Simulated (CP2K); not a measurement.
# IPEA1-xTB run of Si2H4Cl2 (SMILES Cl[SiH2][SiH2]Cl)

Aim: the energy change on altering one bond length of Si2H4Cl2 at IPEA1-xTB, from 2 runs. 

The results are computed with CP2K 2026.2.

3 further runs of the same task are left out: 3 set aside as unsound or not needed.

**1. The structure to begin with**

The species is Si2H4Cl2 (8 atoms), meant as a singlet with charge 0. As SMILES, `Cl[SiH2][SiH2]Cl`. Geometry: relaxed at GFN2-xTB. This is one conformer, not always the lowest.

Bond lengths: Cl1–Si2 2.021 Å, Si2–Si3 2.319 Å, Si3–Cl4 2.021 Å, Si2–H5 1.465 Å, Si2–H6 1.464 Å, Si3–H7 1.464 Å, Si3–H8 1.465 Å. Some angles: Cl1–Si2–Si3 111.9°, Si2–Si3–Cl4 111.9°, Cl1–Si2–H5 106.1°, Cl1–Si2–H6 106.2°, Si3–Si2–H5 114.4°, Si3–Si2–H6 110.7°, Si2–Si3–H7 110.7°, Si2–Si3–H8 114.4°, Cl4–Si3–H7 106.1°, Cl4–Si3–H8 106.1°.

**2. A single-point energy at IPEA1-xTB**

Contents of gas.inp:

```
&GLOBAL
   PROJECT_NAME gas
   RUN_TYPE ENERGY
   PRINT_LEVEL MEDIUM
&END GLOBAL

&FORCE_EVAL
   METHOD QS
   &DFT
      CHARGE 0
      MULTIPLICITY 1
      &QS
         METHOD XTB
         EPS_DEFAULT 1.0E-10
         &XTB
            GFN_TYPE TBLITE
            &TBLITE
               METHOD IPEA1
            &END TBLITE
            CHECK_ATOMIC_CHARGES F
         &END XTB
      &END QS
      &POISSON
         PERIODIC NONE
         POISSON_SOLVER ANALYTIC
      &END POISSON
      &SCF
         SCF_GUESS ATOMIC
         EPS_SCF 1.0E-06
         MAX_SCF 150
         ADDED_MOS 8
         &DIAGONALIZATION
            ALGORITHM STANDARD
         &END DIAGONALIZATION
         &MIXING
            METHOD DIRECT_P_MIXING
            ALPHA 0.4
         &END MIXING
         &SMEAR ON
            METHOD FERMI_DIRAC
            ELECTRONIC_TEMPERATURE [K] 300
         &END SMEAR
      &END SCF
      &PRINT
         &MOMENTS
            PERIODIC F
            REFERENCE COM
            MAX_MOMENT 1
         &END MOMENTS
         &MO ON
            ENERGIES T
            OCCUPATION_NUMBERS T
            NDIGITS 6
            &EACH
               QS_SCF 0
            &END EACH
            ADD_LAST NUMERIC
         &END MO
         &HIRSHFELD OFF
         &END HIRSHFELD
      &END PRINT
   &END DFT
   &SUBSYS
      &CELL
         ABC [angstrom] 15.7 15.9 14.9
         PERIODIC NONE
      &END CELL
      &COORD
         Cl    -2.050370     1.625460    -0.085200
         Si    -0.087980     1.160970     0.042080
         Si     0.256220    -1.132360     0.083990
         Cl    -0.275300    -2.007810    -1.657800
         H      0.566480     1.850460    -1.072790
         H      0.398240     1.779390     1.276990
         H      1.674780    -1.440260     0.277260
         H     -0.482060    -1.835850     1.135460
      &END COORD
      &TOPOLOGY
         &CENTER_COORDINATES
         &END CENTER_COORDINATES
      &END TOPOLOGY
   &END SUBSYS
&END FORCE_EVAL
```

Launch:

```sh
$ OMP_NUM_THREADS=1 cp2k.psmp gas.inp > gas.out
```

Output:

```text
CP2K| version string:                                       CP2K version 2026.2
[...]
 GLOBAL| Method name                                                        CP2K
[...]
 GLOBAL| Run type                                                         ENERGY
[...]
                             - Atoms:                                          8
[...]
                             - Spherical basis functions:                     44
[...]
 Number of electrons:                                                         26
[...]
  *** SCF run converged in    11 steps ***
[...]
  Fermi energy:                                                -0.29099336911559
[...]
 TB_DIPOLE| Moment [Debye]          0.59044955       0.10111029       0.44315199
 TB_DIPOLE| Derivative [a.u.]       0.00000000       0.00000000       0.00000000
[...]
 ENERGY| Total FORCE_EVAL ( QS ) energy [hartree]            -14.973800510478005
[...]
```

Wall time 0.3 s (1 thread of Arm Neoverse V1, shared host).

**3. The distorted shape at the same level**

Contents of mol.inp:

```
&global
    project mol
    run_type ENERGY
    print_level MEDIUM
&end

&force_eval
    method Quickstep
    &dft
        &qs
            method XTB
            eps_default 1.0E-10
            &xtb
                gfn_type TBLITE
                &tblite
                    method IPEA1
                &end
                check_atomic_charges F
            &end
        &end
        &poisson
            periodic NONE
            poisson_solver ANALYTIC
        &end
        &scf
            scf_guess ATOMIC
            eps_scf 1.0E-06
            max_scf 150
            added_mos 8
            &diagonalization
                algorithm STANDARD
            &end
            &mixing
                method DIRECT_P_MIXING
                alpha 0.4
            &end
            &smear ON
                method FERMI_DIRAC
                electronic_temperature [K] 300
            &end
        &end
        &print
            &moments
                periodic F
                reference COM
                max_moment 1
            &end
            &mo ON
                energies T
                occupation_numbers T
                ndigits 6
                &each
                    qs_scf 0
                &end
                add_last NUMERIC
            &end
            &hirshfeld OFF
            &end
        &end
    &end
    &subsys
        &cell
            abc 15.7 16 14.9
            periodic NONE
        &end
        &coord
            Cl    -2.181274     1.487550     0.137794
            Si    -0.218884     1.023060     0.265074
            Si     0.125316    -1.270270     0.306984
            Cl    -0.406204    -2.145720    -1.434806
            H      0.566480     1.850460    -1.072790
            H      0.267336     1.641480     1.499984
            H      1.543876    -1.578170     0.500254
            H     -0.612964    -1.973760     1.358454
        &end
        &topology
            &center_coordinates
            &end
        &end
    &end
&end
```

Launch:

```sh
$ OMP_NUM_THREADS=1 cp2k.psmp -i mol.inp -o mol.out
```

Output:

```text
CP2K| version string:                                       CP2K version 2026.2
[...]
 GLOBAL| Method name                                                        CP2K
[...]
 GLOBAL| Run type                                                         ENERGY
[...]
                             - Atoms:                                          8
[...]
                             - Spherical basis functions:                     44
[...]
 Number of electrons:                                                         26
[...]
  *** SCF run converged in    11 steps ***
[...]
  Fermi energy:                                                -0.29619020790758
[...]
 TB_DIPOLE| Moment [Debye]          0.44508761      -0.02377172       0.61785969
 TB_DIPOLE| Derivative [a.u.]       0.00000000       0.00000000       0.00000000
[...]
 ENERGY| Total FORCE_EVAL ( QS ) energy [hartree]            -14.946174063442317
[...]
```

Run time: 0.28 s. Hardware: 1 thread of Arm Neoverse V1, shared host.

**4. What came out**

Level: IPEA1-xTB.

| quantity | value |
| --- | --- |
| first shape: total energy | -14.97380 Eh |
| first shape: dipole moment (from atomic charges alone) | 0.75 D |
| first shape: HOMO energy | -11.51 eV |
| first shape: LUMO energy | -7.01 eV |
| first shape: HOMO–LUMO gap | 4.49 eV |
| distorted shape: total energy | -14.94617 Eh |
| distorted shape: dipole moment (from atomic charges alone) | 0.76 D |
| distorted shape: HOMO energy | -11.47 eV |
| distorted shape: LUMO energy | -7.16 eV |
| distorted shape: HOMO–LUMO gap | 4.31 eV |
| energy change with the Si2–H5 bond stretched from 1.465 to 1.758 Å | 0.752 eV |

With the Si2–H5 bond stretched from 1.465 to 1.758 Å the energy rises by 0.75 eV (72.5 kJ/mol). The first shape isn't relaxed at this level, so the change isn't measured from a minimum. The dipole (first shape) comes from point charges on the atoms alone, without atomic dipoles, so it is partial. The dipole (distorted shape) comes from point charges on the atoms alone, without atomic dipoles, so it is partial.
